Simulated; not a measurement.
I need an atomisation energy of C3H8Ge, SMILES CC=[CH][GeH3]. Use the Python package of the program (0.2.0). Level of theory (for the species named): B3LYP, def2-TZVP basis, multiplicity 1, D4 dispersion.

```yaml
atoms:
  - { symbol: C, position_ang: [-1.7825, 0.6799, 0.7444] }
  - { symbol: C, position_ang: [-0.5543, 0.5400, -0.0225] }
  - { symbol: C, position_ang: [0.1992, -0.5165, 0.1838] }
  - { symbol: Ge, position_ang: [1.9496, -0.7329, -0.7798] }
  - { symbol: H, position_ang: [-2.3265, 1.6545, 0.3877] }
  - { symbol: H, position_ang: [-1.6236, 0.8058, 1.8203] }
  - { symbol: H, position_ang: [-2.4846, -0.1284, 0.5401] }
  - { symbol: H, position_ang: [-0.2227, 1.3062, -0.7626] }
  - { symbol: H, position_ang: [-0.0440, -1.2529, 0.9716] }
  - { symbol: H, position_ang: [3.0630, -0.7860, 0.2450] }
  - { symbol: H, position_ang: [2.0628, 0.4391, -1.7382] }
  - { symbol: H, position_ang: [1.8407, -2.0641, -1.5557] }
```

Script `tae_c3h8ge.py`:
```python
from collections import Counter

import dft


def total_energy(molecule, charge=0, unpaired=0):
    calc = molecule.calculation().basis(gaussian="def2-TZVP").functional("b3lyp", dispersion="d4")
    if charge:
        calc = calc.charge(charge)
    if unpaired:
        calc = calc.spin("collinear", total=unpaired)
    report = calc.run(threads=1).report
    if report["published_state_doubts"]:
        print("  doubts:", report["published_state_doubts"])
    return report["free_energy_ev"]

mol = (
    dft.Crystal.molecule()
    .atom("C", (-1.7825, 0.6799, 0.7444))
    .atom("C", (-0.5543, 0.54, -0.0225))
    .atom("C", (0.1992, -0.5165, 0.1838))
    .atom("Ge", (1.9496, -0.7329, -0.7798))
    .atom("H", (-2.3265, 1.6545, 0.3877))
    .atom("H", (-1.6236, 0.8058, 1.8203))
    .atom("H", (-2.4846, -0.1284, 0.5401))
    .atom("H", (-0.2227, 1.3062, -0.7626))
    .atom("H", (-0.044, -1.2529, 0.9716))
    .atom("H", (3.063, -0.786, 0.245))
    .atom("H", (2.0628, 0.4391, -1.7382))
    .atom("H", (1.8407, -2.0641, -1.5557))
)

unpaired = {"C": 2, "Ge": 2, "H": 1}
counts = Counter(site.symbol for site in mol.cartesian_sites)
atom_energy = {s: total_energy(dft.Crystal.molecule().atom(s, (0, 0, 0)), 0, unpaired[s]) for s in counts}
whole = total_energy(mol, 0, 0)
for s, e in atom_energy.items():
    print(f"{s:2s} x{counts[s]}  {e:14.5f} eV")
print(f"C3H8Ge: {whole:.5f} eV")
split = sum(counts[s] * e for s, e in atom_energy.items()) - whole
print(f"atomisation energy (no zero-point term): {23.060548 * split:.1f} kcal/mol, {split / sum(counts.values()):.3f} eV an atom")
```

`python tae_c3h8ge.py` gives:
```text
C  x3     -1030.20887 eV
Ge x1    -56517.10064 eV
H  x8       -13.66431 eV
C3H8Ge: -59761.66795 eV
atomisation energy (no zero-point term): 1029.1 kcal/mol, 3.719 eV an atom
```

1029.1 kcal/mol from the electronic energies, without the zero-point term.

Total energies depend on the basis set; only differences at equal settings carry meaning. The geometry is a force-field or estimated start, not a minimum of this method, and the basis set is short of its limit. All parts are taken at fixed geometry, without zero-point energy. b3lyp holds the VWN-RPA fit, as in Gaussian; the form of ORCA and Turbomole is b3lyp5. Hardware and time: 8.6 s on 1 thread of Arm Neoverse V1, with other jobs on the host, peak memory 0.4 GiB.
